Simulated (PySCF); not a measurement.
# CH₇NSSi₂: core binding energies at several levels of theory, part 3 of 4

PySCF 2.14.0. Atoms count from 0. The steps go on from the part before.

**6. Core holes by ΔSCF: HF, X2C**

The job: settings as JSON, then the geometry in Å.

```
{"job": {"kind": "xps", "xc": "HF"}, "charge": 0, "multiplicity": 1}
C     -1.556420     0.607896     0.704212
N     -0.694893     0.237790    -0.139581
Si    -0.772704    -1.168583    -1.181544
S      0.922524    -2.376011    -0.691966
Si     2.378836    -0.787877    -0.528023
H     -2.524314     0.091913     0.882207
H     -1.378089     1.501021     1.331468
H     -1.988583    -2.020356    -0.987875
H     -0.705193    -0.665003    -2.581748
H      3.699447    -1.469608    -0.659191
H      2.313220    -0.101332     0.792076
H      2.209694     0.199217    -1.633271
```

Method: delta-SCF UKS HF, pcX-2 on the ionised atom, pcseg-1 elsewhere, spin-free X2C.

The program printed:

```text
ground state, core basis on atom 0 (C), 148 functions
  cycle   1  E = -1073.78752443  |g| = 4.64e-01
  cycle   2  E = -1073.85911668  |g| = 2.06e-01
  cycle   3  E = -1073.86959053  |g| = 6.53e-02
  cycle   4  E = -1073.87112034  |g| = 2.42e-02
  cycle   5  E = -1073.87132193  |g| = 5.15e-03
  cycle   6  E = -1073.87134549  |g| = 2.45e-03
  cycle   7  E = -1073.87134985  |g| = 8.55e-04
  cycle   8  E = -1073.87135035  |g| = 2.09e-04
  E(ground) = -1073.87135035 Eh
hole in C 1s of atom 0
  cycle   1  E = -1062.55337356  |g| = 1.48e+00
  cycle   2  E = -1062.83614430  |g| = 9.04e-01
  cycle   3  E = -1063.10333526  |g| = 1.66e-01
  cycle   4  E = -1063.11670316  |g| = 6.15e-02
  cycle   5  E = -1063.11923095  |g| = 2.85e-02
  cycle   6  E = -1063.12142800  |g| = 2.25e-02
  cycle   7  E = -1063.12338922  |g| = 2.04e-02
  cycle   8  E = -1063.12563701  |g| = 1.85e-02
  cycle   9  E = -1063.12986776  |g| = 9.01e-03
  cycle  10  E = -1063.12987057  |g| = 5.69e-03
  cycle  11  E = -1063.13003557  |g| = 3.01e-03
  cycle  12  E = -1063.13005729  |g| = 1.59e-03
  cycle  13  E = -1063.13007187  |g| = 3.65e-04
  E(ion) = -1063.13007187 Eh   <S^2> = 1.1400   hole on atom = 1.000   binding energy = 292.285 eV
ground state, core basis on atom 1 (N), 148 functions
  cycle   1  E = -1073.88512668  |g| = 3.32e-02
  cycle   2  E = -1073.88523574  |g| = 9.88e-03
  cycle   3  E = -1073.88525132  |g| = 5.62e-03
  cycle   4  E = -1073.88525802  |g| = 4.42e-04
  E(ground) = -1073.88525802 Eh
hole in N 1s of atom 1
  cycle   1  E = -1058.31578264  |g| = 1.84e+00
  cycle   2  E = -1058.67183302  |g| = 1.14e+00
  cycle   3  E = -1059.02523175  |g| = 1.40e-01
  cycle   4  E = -1059.03315996  |g| = 3.52e-02
  cycle   5  E = -1059.03414899  |g| = 1.91e-02
  cycle   6  E = -1059.03498669  |g| = 1.07e-02
  cycle   7  E = -1059.03539523  |g| = 6.77e-03
  cycle   8  E = -1059.03559277  |g| = 3.63e-03
  cycle   9  E = -1059.03566164  |g| = 1.21e-03
  cycle  10  E = -1059.03566775  |g| = 3.33e-04
  E(ion) = -1059.03566775 Eh   <S^2> = 0.8240   hole on atom = 1.000   binding energy = 404.078 eV
ground state, core basis on atom 2 (Si), 159 functions
  cycle   1  E = -1073.94291549  |g| = 7.59e-02
  cycle   2  E = -1073.94320013  |g| = 1.48e-02
  cycle   3  E = -1073.94323155  |g| = 8.28e-03
  cycle   4  E = -1073.94324623  |g| = 1.21e-03
  cycle   5  E = -1073.94324681  |g| = 4.56e-04
  E(ground) = -1073.94324681 Eh
hole in Si 1s of atom 2
  cycle   1  E = -1004.96269685  |g| = 4.32e+00
  cycle   2  E = -1005.87313417  |g| = 1.05e+00
  cycle   3  E = -1006.00976609  |g| = 1.49e-01
  cycle   4  E = -1006.01981743  |g| = 4.55e-02
  cycle   5  E = -1006.02102466  |g| = 8.69e-03
  cycle   6  E = -1006.02111922  |g| = 5.30e-03
  cycle   7  E = -1006.02115268  |g| = 2.13e-03
  cycle   8  E = -1006.02116499  |g| = 1.06e-03
  cycle   9  E = -1006.02116829  |g| = 6.61e-04
  cycle  10  E = -1006.02117006  |g| = 3.83e-04
  E(ion) = -1006.02117006 Eh   <S^2> = 0.7553   hole on atom = 1.000   binding energy = 1848.254 eV
hole in Si 2p of atom 2
  cycle   1  E = -1069.67876415  |g| = 1.21e+00
  cycle   2  E = -1069.94662722  |g| = 4.60e-01
  cycle   3  E = -1070.00484897  |g| = 6.44e-02
  cycle   4  E = -1070.00725780  |g| = 2.27e-02
  cycle   5  E = -1070.00767748  |g| = 8.37e-03
  cycle   6  E = -1070.00777802  |g| = 5.19e-03
  cycle   7  E = -1070.00782648  |g| = 2.04e-03
  cycle   8  E = -1070.00783727  |g| = 9.75e-04
  cycle   9  E = -1070.00784003  |g| = 5.48e-04
  cycle  10  E = -1070.00784114  |g| = 3.63e-04
  E(ion) = -1070.00784114 Eh   <S^2> = 0.7607   hole on atom = 1.002   binding energy = 107.088 eV
  2p3/2 = 106.902 eV   2p1/2 = 107.497 eV
ground state, core basis on atom 3 (S), 159 functions
  cycle   1  E = -1074.00555598  |g| = 9.80e-02
  cycle   2  E = -1074.00576656  |g| = 7.90e-03
  cycle   3  E = -1074.00577773  |g| = 2.12e-03
  cycle   4  E = -1074.00577926  |g| = 7.04e-04
  cycle   5  E = -1074.00577961  |g| = 2.14e-04
  E(ground) = -1074.00577961 Eh
hole in S 1s of atom 3
  cycle   1  E = -981.78268102  |g| = 5.05e+00
  cycle   2  E = -982.82908446  |g| = 1.15e+00
  cycle   3  E = -982.97153600  |g| = 1.24e-01
  cycle   4  E = -982.97556651  |g| = 1.97e-02
  cycle   5  E = -982.97573719  |g| = 5.32e-03
  cycle   6  E = -982.97575992  |g| = 2.55e-03
  cycle   7  E = -982.97576789  |g| = 1.20e-03
  cycle   8  E = -982.97577029  |g| = 3.50e-04
  E(ion) = -982.97577029 Eh   <S^2> = 0.7535   hole on atom = 1.000   binding energy = 2477.053 eV
hole in S 2p of atom 3
  cycle   1  E = -1067.38747984  |g| = 1.49e+00
  cycle   2  E = -1067.76127749  |g| = 5.54e-01
  cycle   3  E = -1067.82206993  |g| = 2.73e-02
  cycle   4  E = -1067.82257121  |g| = 9.39e-03
  cycle   5  E = -1067.82265818  |g| = 4.37e-03
  cycle   6  E = -1067.82268103  |g| = 1.86e-03
  cycle   7  E = -1067.82268553  |g| = 7.43e-04
  cycle   8  E = -1067.82268620  |g| = 2.49e-04
  E(ion) = -1067.82268620 Eh   <S^2> = 0.7578   hole on atom = 1.001   binding energy = 168.251 eV
  2p3/2 = 167.870 eV   2p1/2 = 169.055 eV
ground state, core basis on atom 4 (Si), 159 functions
  cycle   1  E = -1073.93697675  |g| = 7.26e-02
  cycle   2  E = -1073.93716910  |g| = 7.56e-03
  cycle   3  E = -1073.93718229  |g| = 2.29e-03
  cycle   4  E = -1073.93718428  |g| = 7.46e-04
  cycle   5  E = -1073.93718465  |g| = 2.72e-04
  E(ground) = -1073.93718465 Eh
hole in Si 1s of atom 4
  cycle   1  E = -1004.97408237  |g| = 4.32e+00
  cycle   2  E = -1005.90677935  |g| = 1.03e+00
  cycle   3  E = -1006.02546338  |g| = 1.14e-01
  cycle   4  E = -1006.03078193  |g| = 3.39e-02
  cycle   5  E = -1006.03145173  |g| = 8.10e-03
  cycle   6  E = -1006.03152485  |g| = 4.82e-03
  cycle   7  E = -1006.03155604  |g| = 2.10e-03
  cycle   8  E = -1006.03156961  |g| = 9.71e-04
  cycle   9  E = -1006.03157282  |g| = 5.02e-04
  cycle  10  E = -1006.03157368  |g| = 1.85e-04
  E(ion) = -1006.03157368 Eh   <S^2> = 0.7557   hole on atom = 1.000   binding energy = 1847.806 eV
hole in Si 2p of atom 4
  cycle   1  E = -1069.68774421  |g| = 1.20e+00
  cycle   2  E = -1069.96931430  |g| = 4.25e-01
  cycle   3  E = -1070.01246632  |g| = 4.59e-02
  cycle   4  E = -1070.01381933  |g| = 2.04e-02
  cycle   5  E = -1070.01416414  |g| = 8.43e-03
  cycle   6  E = -1070.01428345  |g| = 5.55e-03
  cycle   7  E = -1070.01436164  |g| = 2.53e-03
  cycle   8  E = -1070.01438592  |g| = 1.10e-03
  cycle   9  E = -1070.01439039  |g| = 4.52e-04
  E(ion) = -1070.01439039 Eh   <S^2> = 0.7666   hole on atom = 1.002   binding energy = 106.745 eV
  2p3/2 = 106.532 eV   2p1/2 = 107.127 eV
```

Wall time 41 s (1 thread of Arm Neoverse V1, shared host); peak memory 0.53 GiB.

Binding energies by hole, beside the orbital energy of the ground state; the difference holds orbital relaxation and, for a density functional, its self-interaction error:

```csv
hole,stands for,environment,ΔSCF (eV; 2p as the shell's mean),−ε (eV),⟨S²⟩
C1s on C0,C0,C=N carbon,292.29 (doubtful),308.0,1.140
N1s on N1,N1,imine nitrogen,404.08,423.7,0.824
Si1s on Si2,Si2,"silicon bonded to N, S, 2 H",1848.25,1877.0,0.755
Si2p on Si2,Si2,"silicon bonded to N, S, 2 H",107.10,116.0,0.761
S1s on S3,S3,sulfur bonded to 2 Si,2477.05,2509.5,0.754
S2p on S3,S3,sulfur bonded to 2 Si,168.26,180.1,0.758
Si1s on Si4,Si4,"silicon bonded to S, 3 H",1847.81,1876.6,0.756
Si2p on Si4,Si4,"silicon bonded to S, 3 H",106.73,115.6,0.767
```

Doubtful: the ion did not converge, its hole moved, or its ⟨S²⟩ is well above 0.75.

With the spin-orbit splitting: Si2 2p3/2 106.90, 2p1/2 107.50 eV; S3 2p3/2 167.87, 2p1/2 169.05 eV; Si4 2p3/2 106.53, 2p1/2 107.13 eV. The table gives each 2p level as the mean over the whole 2p shell (two parts 2p3/2, one part 2p1/2), which differs a little from the single hole in the log.

**7. Core-electron binding energies: SCAN, X2C**

Settings changed since step 6:

```diff
@@ -1,2 +1,2 @@
-{"job": {"kind": "xps", "xc": "HF"}, "charge": 0, "multiplicity": 1}
+{"job": {"kind": "xps", "basis": "pcX-1"}, "charge": 0, "multiplicity": 1}
 C     -1.556420     0.607896     0.704212
```

With the program's defaults for keys left out, this is: delta-SCF UKS SCAN, pcX-1 on the ionised atom, pcseg-1 elsewhere, spin-free X2C.

The program printed:

```text
ground state, core basis on atom 0 (C), 127 functions
  cycle   1  E = -1076.24908113  |g| = 4.44e-01
  cycle   2  E = -1076.11554787  |g| = 8.34e-01
  cycle   3  E = -1076.29436150  |g| = 1.57e-01
  cycle   4  E = -1076.29994803  |g| = 4.63e-02
  cycle   5  E = -1076.30060052  |g| = 1.08e-02
  cycle   6  E = -1076.30063536  |g| = 5.20e-03
  cycle   7  E = -1076.30064339  |g| = 1.18e-03
  cycle   8  E = -1076.30064230  |g| = 3.95e-04
  E(ground) = -1076.38255984 Eh
hole in C 1s of atom 0
  cycle   1  E = -1064.98490813  |g| = 1.49e+00
  cycle   2  E = -1063.08501055  |g| = 2.16e+00
  cycle   3  E = -1065.11671355  |g| = 8.31e-01
  cycle   4  E = -1065.39859042  |g| = 5.53e-01
  cycle   5  E = -1065.53347998  |g| = 2.11e-01
  cycle   6  E = -1065.55907371  |g| = 4.51e-02
  cycle   7  E = -1065.56033886  |g| = 1.83e-02
  cycle   8  E = -1065.56019120  |g| = 2.40e-02
  cycle   9  E = -1065.56069330  |g| = 6.05e-03
  cycle  10  E = -1065.56073080  |g| = 3.97e-03
  cycle  11  E = -1065.56075864  |g| = 1.68e-03
  cycle  12  E = -1065.56076356  |g| = 7.87e-04
  cycle  13  E = -1065.56076474  |g| = 6.19e-04
  cycle  14  E = -1065.56076549  |g| = 1.83e-04
  E(ion) = -1065.64105469 Eh   <S^2> = 0.8503   hole on atom = 1.000   binding energy = 292.291 eV
ground state, core basis on atom 1 (N), 127 functions
  cycle   1  E = -1076.30108810  |g| = 6.89e-02
  cycle   2  E = -1076.29647327  |g| = 1.56e-01
  cycle   3  E = -1076.30203548  |g| = 1.24e-02
  cycle   4  E = -1076.30207453  |g| = 5.20e-03
  cycle   5  E = -1076.30208046  |g| = 1.36e-03
  cycle   6  E = -1076.30208172  |g| = 3.96e-04
  E(ground) = -1076.38282254 Eh
hole in N 1s of atom 1
  cycle   1  E = -1060.71411338  |g| = 1.86e+00
  cycle   2  E = -1058.52738815  |g| = 2.43e+00
  cycle   3  E = -1060.94797943  |g| = 8.37e-01
  cycle   4  E = -1061.28854589  |g| = 4.77e-01
  cycle   5  E = -1061.40027305  |g| = 2.02e-01
  cycle   6  E = -1061.42792671  |g| = 5.08e-02
  cycle   7  E = -1061.42900764  |g| = 1.67e-02
  cycle   8  E = -1061.42917863  |g| = 6.72e-03
  cycle   9  E = -1061.42922027  |g| = 2.59e-03
  cycle  10  E = -1061.42923431  |g| = 1.69e-03
  cycle  11  E = -1061.42924086  |g| = 6.74e-04
  cycle  12  E = -1061.42924131  |g| = 2.48e-04
  E(ion) = -1061.50932628 Eh   <S^2> = 0.7840   hole on atom = 1.000   binding energy = 404.728 eV
ground state, core basis on atom 2 (Si), 139 functions
  cycle   1  E = -1076.39894163  |g| = 1.86e-01
  cycle   2  E = -1076.39711589  |g| = 1.02e-01
  cycle   3  E = -1076.39442167  |g| = 1.45e-01
  cycle   4  E = -1076.39943973  |g| = 1.08e-02
  cycle   5  E = -1076.39946370  |g| = 4.02e-03
  cycle   6  E = -1076.39946518  |g| = 4.16e-04
  E(ground) = -1076.43948032 Eh
hole in Si 1s of atom 2
  cycle   1  E = -1007.43766109  |g| = 4.35e+00
  cycle   2  E = -1007.05583994  |g| = 2.32e+00
  cycle   3  E = -1007.61389203  |g| = 1.13e+00
  cycle   4  E = -1008.37327035  |g| = 4.73e-01
  cycle   5  E = -1008.44355623  |g| = 3.41e-01
  cycle   6  E = -1008.49865902  |g| = 7.45e-02
  cycle   7  E = -1008.50135777  |g| = 1.94e-02
  cycle   8  E = -1008.50158584  |g| = 7.99e-03
  cycle   9  E = -1008.50161937  |g| = 3.17e-03
  cycle  10  E = -1008.50162904  |g| = 1.03e-03
  cycle  11  E = -1008.50162901  |g| = 2.57e-04
  E(ion) = -1008.55074022 Eh   <S^2> = 0.7525   hole on atom = 1.000   binding energy = 1847.347 eV
hole in Si 2p of atom 2
  cycle   1  E = -1072.09780364  |g| = 1.23e+00
  cycle   2  E = -1071.62516471  |g| = 1.33e+00
  cycle   3  E = -1072.28700056  |g| = 4.53e-01
  cycle   4  E = -1072.41322017  |g| = 1.66e-01
  cycle   5  E = -1072.42063241  |g| = 1.24e-01
  cycle   6  E = -1072.42799545  |g| = 2.42e-02
  cycle   7  E = -1072.42832087  |g| = 6.40e-03
  cycle   8  E = -1072.42834415  |g| = 3.24e-03
  cycle   9  E = -1072.42834911  |g| = 8.00e-04
  cycle  10  E = -1072.42834816  |g| = 2.49e-04
  E(ion) = -1072.48034293 Eh   <S^2> = 0.7520   hole on atom = 1.003   binding energy = 107.734 eV
  2p3/2 = 107.561 eV   2p1/2 = 108.184 eV
ground state, core basis on atom 3 (S), 139 functions
  cycle   1  E = -1076.44528872  |g| = 2.62e-01
  cycle   2  E = -1076.44480579  |g| = 6.25e-02
  cycle   3  E = -1076.44378458  |g| = 8.77e-02
  cycle   4  E = -1076.44605173  |g| = 1.64e-02
  cycle   5  E = -1076.44609859  |g| = 8.01e-03
  cycle   6  E = -1076.44611493  |g| = 8.37e-04
  cycle   7  E = -1076.44611384  |g| = 2.24e-04
  E(ground) = -1076.51320674 Eh
hole in S 1s of atom 3
  cycle   1  E = -984.21829881  |g| = 5.08e+00
  cycle   2  E = -984.46283349  |g| = 2.17e+00
  cycle   3  E = -984.55745285  |g| = 1.23e+00
  cycle   4  E = -985.38754172  |g| = 3.18e-01
  cycle   5  E = -985.43373344  |g| = 1.73e-01
  cycle   6  E = -985.44571782  |g| = 8.96e-02
  cycle   7  E = -985.44882922  |g| = 3.72e-02
  cycle   8  E = -985.44951670  |g| = 6.08e-03
  cycle   9  E = -985.44953571  |g| = 2.76e-03
  cycle  10  E = -985.44953904  |g| = 3.36e-04
  E(ion) = -985.50784364 Eh   <S^2> = 0.7512   hole on atom = 1.000   binding energy = 2476.382 eV
hole in S 2p of atom 3
  cycle   1  E = -1069.77382108  |g| = 1.52e+00
  cycle   2  E = -1069.67239015  |g| = 1.27e+00
  cycle   3  E = -1070.18003013  |g| = 2.78e-01
  cycle   4  E = -1070.22163461  |g| = 1.08e-01
  cycle   5  E = -1070.22732130  |g| = 4.83e-02
  cycle   6  E = -1070.22848721  |g| = 1.77e-02
  cycle   7  E = -1070.22856465  |g| = 1.24e-02
  cycle   8  E = -1070.22864298  |g| = 1.56e-03
  cycle   9  E = -1070.22864530  |g| = 6.82e-04
  cycle  10  E = -1070.22864447  |g| = 1.38e-04
  E(ion) = -1070.30228862 Eh   <S^2> = 0.7532   hole on atom = 1.001   binding energy = 169.008 eV
  2p3/2 = 168.736 eV   2p1/2 = 169.968 eV
ground state, core basis on atom 4 (Si), 139 functions
  cycle   1  E = -1076.39649634  |g| = 1.85e-01
  cycle   2  E = -1076.39596229  |g| = 6.13e-02
  cycle   3  E = -1076.39548593  |g| = 6.73e-02
  cycle   4  E = -1076.39699761  |g| = 1.01e-02
  cycle   5  E = -1076.39700667  |g| = 6.26e-03
  cycle   6  E = -1076.39701758  |g| = 5.61e-04
  cycle   7  E = -1076.39701677  |g| = 1.01e-04
  E(ground) = -1076.43742173 Eh
hole in Si 1s of atom 4
  cycle   1  E = -1007.45078557  |g| = 4.35e+00
  cycle   2  E = -1006.55451022  |g| = 2.35e+00
  cycle   3  E = -1004.47277366  |g| = 1.98e+00
  cycle   4  E = -1008.35460108  |g| = 5.03e-01
  cycle   5  E = -1008.43468813  |g| = 3.44e-01
  cycle   6  E = -1008.49977148  |g| = 1.43e-01
  cycle   7  E = -1008.51161848  |g| = 4.89e-02
  cycle   8  E = -1008.51253465  |g| = 2.28e-02
  cycle   9  E = -1008.51284538  |g| = 4.39e-03
  cycle  10  E = -1008.51285550  |g| = 1.51e-03
  cycle  11  E = -1008.51285797  |g| = 5.57e-04
  cycle  12  E = -1008.51285801  |g| = 1.79e-04
  E(ion) = -1008.56260062 Eh   <S^2> = 0.7526   hole on atom = 1.000   binding energy = 1846.968 eV
hole in Si 2p of atom 4
  cycle   1  E = -1072.10651682  |g| = 1.23e+00
  cycle   2  E = -1071.27795583  |g| = 1.42e+00
  cycle   3  E = -1072.23372567  |g| = 5.45e-01
  cycle   4  E = -1072.41281905  |g| = 2.04e-01
  cycle   5  E = -1072.41826552  |g| = 1.77e-01
  cycle   6  E = -1072.43435803  |g| = 2.44e-02
  cycle   7  E = -1072.43470554  |g| = 6.10e-03
  cycle   8  E = -1072.43472129  |g| = 3.47e-03
  cycle   9  E = -1072.43473031  |g| = 1.14e-03
  cycle  10  E = -1072.43473203  |g| = 3.30e-04
  E(ion) = -1072.48761273 Eh   <S^2> = 0.7523   hole on atom = 1.002   binding energy = 107.480 eV
  2p3/2 = 107.224 eV   2p1/2 = 107.847 eV
```

It took 40 s on 1 thread of Arm Neoverse V1, shared host; peak memory 0.53 GiB.

The holes in one table. −ε is the ground-state orbital energy:

```csv
hole,stands for,environment,ΔSCF (eV; 2p as the shell's mean),−ε (eV),⟨S²⟩
C1s on C0,C0,C=N carbon,292.29 (doubtful),275.5,0.850
N1s on N1,N1,imine nitrogen,404.73,386.0,0.784
Si1s on Si2,Si2,"silicon bonded to N, S, 2 H",1847.35,1794.4,0.752
Si2p on Si2,Si2,"silicon bonded to N, S, 2 H",107.77,97.2,0.752
S1s on S3,S3,sulfur bonded to 2 Si,2476.38,2414.7,0.751
S2p on S3,S3,sulfur bonded to 2 Si,169.15,157.9,0.753
Si1s on Si4,Si4,"silicon bonded to S, 3 H",1846.97,1793.9,0.753
Si2p on Si4,Si4,"silicon bonded to S, 3 H",107.43,96.8,0.752
```

Doubtful: the ion did not converge, its hole moved, or its ⟨S²⟩ is well above 0.75.

With the spin-orbit splitting: Si2 2p3/2 107.56, 2p1/2 108.18 eV; S3 2p3/2 168.74, 2p1/2 169.97 eV; Si4 2p3/2 107.22, 2p1/2 107.85 eV. The table gives each 2p level as the mean over the whole 2p shell (two parts 2p3/2, one part 2p1/2), which differs a little from the single hole in the log.

(Continued in part 4 of 4.)
